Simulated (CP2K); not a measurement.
# GFN2-xTB run of ZnAlH3O (SMILES [OH][AlH][ZnH])

Aim: the energy difference between two shapes of ZnAlH3O at GFN2-xTB, from 2 runs. 

The results are computed with CP2K 2026.2.

2 further runs of the same task are left out: 1 that didn't finish, 1 set aside as unsound or not needed.

### Step 1. The structure to begin with

The species is ZnAlH3O (6 atoms), meant as a singlet with charge 0. SMILES: `[OH][AlH][ZnH]`. Geometry: a GFN2-xTB relaxation, a rough one for these elements and not checked as a minimum. This is one conformer, not always the lowest.

Bond lengths: O1–Al2 1.650 Å, Al2–Zn3 2.463 Å, O1–H4 0.950 Å, Al2–H5 1.565 Å, Zn3–H6 1.604 Å. Angles: O1–Al2–Zn3 113.5°, O1–Al2–H5 117.7°, Zn3–Al2–H5 128.8°, Al2–O1–H4 173.7°, Al2–Zn3–H6 170.5°.

### Step 2. The energy at GFN2-xTB

molecule.inp

```
&FORCE_EVAL
  METHOD QS
  &DFT
    &QS
      METHOD XTB
      EPS_DEFAULT 1.0E-10
      &XTB
        GFN_TYPE TBLITE
        &TBLITE
          METHOD GFN2
        &END TBLITE
        CHECK_ATOMIC_CHARGES F
      &END XTB
    &END QS
    &POISSON
      PERIODIC NONE
      POISSON_SOLVER ANALYTIC
    &END POISSON
    &SCF
      SCF_GUESS ATOMIC
      EPS_SCF 1.0E-06
      MAX_SCF 150
      ADDED_MOS 4
      &DIAGONALIZATION
        ALGORITHM STANDARD
      &END DIAGONALIZATION
      &MIXING
        METHOD DIRECT_P_MIXING
        ALPHA 0.4
      &END MIXING
      &SMEAR ON
        METHOD FERMI_DIRAC
        ELECTRONIC_TEMPERATURE [K] 300
      &END SMEAR
    &END SCF
    &PRINT
      &MOMENTS
        PERIODIC F
        REFERENCE COM
        MAX_MOMENT 1
      &END MOMENTS
      &MO ON
        ENERGIES T
        OCCUPATION_NUMBERS T
        NDIGITS 6
        &EACH
          QS_SCF 0
        &END EACH
        ADD_LAST NUMERIC
      &END MO
      &HIRSHFELD OFF
      &END HIRSHFELD
    &END PRINT
  &END DFT
  &SUBSYS
    &CELL
      ABC 20.2 18.8 20.2
      PERIODIC NONE
    &END CELL
    &COORD
      O     -1.340940    -0.558630    -0.769130
      Al    -0.108520     0.521700    -0.580810
      Zn     1.366890     0.005720     1.322370
      H     -2.077920    -1.126140    -0.962690
      H     -0.008870     1.697680    -1.609220
      H      2.169360    -0.540320     2.599480
    &END COORD
    &TOPOLOGY
      &CENTER_COORDINATES
      &END CENTER_COORDINATES
    &END TOPOLOGY
  &END SUBSYS
&END FORCE_EVAL

&GLOBAL
  PROJECT molecule
  RUN_TYPE ENERGY
  PRINT_LEVEL MEDIUM
&END GLOBAL
```

The run is started by

```sh
$ OMP_NUM_THREADS=1 cp2k.psmp molecule.inp > molecule.out
```

The log of the run:

```text
CP2K| version string:                                       CP2K version 2026.2
[...]
 GLOBAL| Method name                                                        CP2K
[...]
 GLOBAL| Run type                                                         ENERGY
[...]
                             - Atoms:                                          6
[...]
                             - Spherical basis functions:                     20
[...]
 Number of electrons:                                                         14
[...]
  *** SCF run converged in    16 steps ***
[...]
  Fermi energy:                                                -0.23988964035749
[...]
 TB_DIPOLE| Moment [Debye]         -0.93614739      -0.75745978      -0.17690307
 TB_DIPOLE| Derivative [a.u.]       0.00000000       0.00000000       0.00000000
[...]
 ENERGY| Total FORCE_EVAL ( QS ) energy [hartree]             -7.264721698349174
[...]
```

Wall time 1.1 s (1 thread of Intel Xeon Platinum 8488C (Sapphire Rapids), shared host); peak memory 0.19 GiB.

### Step 3. The distorted shape, same level

job.inp

```
&GLOBAL
    PROJECT job
    RUN_TYPE ENERGY
    PRINT_LEVEL MEDIUM
&END GLOBAL

&FORCE_EVAL
    METHOD Quickstep
    &DFT
        &QS
            METHOD XTB
            EPS_DEFAULT 1.0E-10
            &XTB
                GFN_TYPE TBLITE
                &TBLITE
                    METHOD GFN2
                &END TBLITE
                CHECK_ATOMIC_CHARGES F
            &END XTB
        &END QS
        &POISSON
            PERIODIC NONE
            POISSON_SOLVER ANALYTIC
        &END POISSON
        &SCF
            SCF_GUESS ATOMIC
            EPS_SCF 1.0E-06
            MAX_SCF 150
            ADDED_MOS 4
            &DIAGONALIZATION
                ALGORITHM STANDARD
            &END DIAGONALIZATION
            &MIXING
                METHOD DIRECT_P_MIXING
                ALPHA 0.4
            &END MIXING
            &SMEAR ON
                METHOD FERMI_DIRAC
                ELECTRONIC_TEMPERATURE [K] 300
            &END SMEAR
        &END SCF
        &PRINT
            &MOMENTS
                PERIODIC F
                REFERENCE COM
                MAX_MOMENT 1
            &END MOMENTS
            &MO ON
                ENERGIES T
                OCCUPATION_NUMBERS T
                NDIGITS 6
                &EACH
                    QS_SCF 0
                &END EACH
                ADD_LAST NUMERIC
            &END MO
            &HIRSHFELD OFF
            &END HIRSHFELD
        &END PRINT
    &END DFT
    &SUBSYS
        &CELL
            ABC 20.4 18.9 20.2
            PERIODIC NONE
        &END CELL
        &COORD
            O     -1.370342    -0.667736    -0.853558
            Al    -0.113583     0.600773    -0.650537
            Zn     1.330135     0.010871     1.347269
            H     -2.072630    -1.167911    -0.975952
            H     -0.042418     1.703770    -1.586640
            H      2.296740    -0.535553     2.584132
        &END COORD
        &TOPOLOGY
            &CENTER_COORDINATES
            &END CENTER_COORDINATES
        &END TOPOLOGY
    &END SUBSYS
&END FORCE_EVAL
```

The run is started by

```sh
$ OMP_NUM_THREADS=1 cp2k.psmp -i job.inp > job.out 2>&1
```

The log of the run:

```text
CP2K| version string:                                       CP2K version 2026.2
[...]
 GLOBAL| Method name                                                        CP2K
[...]
 GLOBAL| Run type                                                         ENERGY
[...]
                             - Atoms:                                          6
[...]
                             - Spherical basis functions:                     20
[...]
 Number of electrons:                                                         14
[...]
  *** SCF run converged in    20 steps ***
[...]
  Fermi energy:                                                -0.24516900405621
[...]
 TB_DIPOLE| Moment [Debye]         -0.74394613       0.09177262      -0.34080031
 TB_DIPOLE| Derivative [a.u.]       0.00000000       0.00000000       0.00000000
[...]
 ENERGY| Total FORCE_EVAL ( QS ) energy [hartree]             -7.245129999793862
[...]
```

Run time: 1.2 s. Hardware: 1 thread of Intel Xeon Platinum 8488C (Sapphire Rapids), shared host; peak memory 0.19 GiB.

### Step 4. Summary of results

At GFN2-xTB:

```
                                                  quantity        value
                                 first shape: total energy  -7.26472 Eh
    first shape: dipole moment (from atomic charges alone)       1.22 D
                                  first shape: HOMO energy     -9.37 eV
                                  first shape: LUMO energy     -5.61 eV
                                first shape: HOMO–LUMO gap      3.75 eV
                             distorted shape: total energy  -7.24513 Eh
distorted shape: dipole moment (from atomic charges alone)       0.82 D
                              distorted shape: HOMO energy     -9.43 eV
                              distorted shape: LUMO energy     -5.76 eV
                            distorted shape: HOMO–LUMO gap      3.67 eV
                    energy change with the atoms displaced     0.533 eV
```

In words: With the atoms displaced the energy rises by 0.53 eV (12.3 kcal/mol). The dipole (first shape) comes from point charges on the atoms alone, without atomic dipoles, so it is partial. The dipole (distorted shape) comes from point charges on the atoms alone, without atomic dipoles, so it is partial.
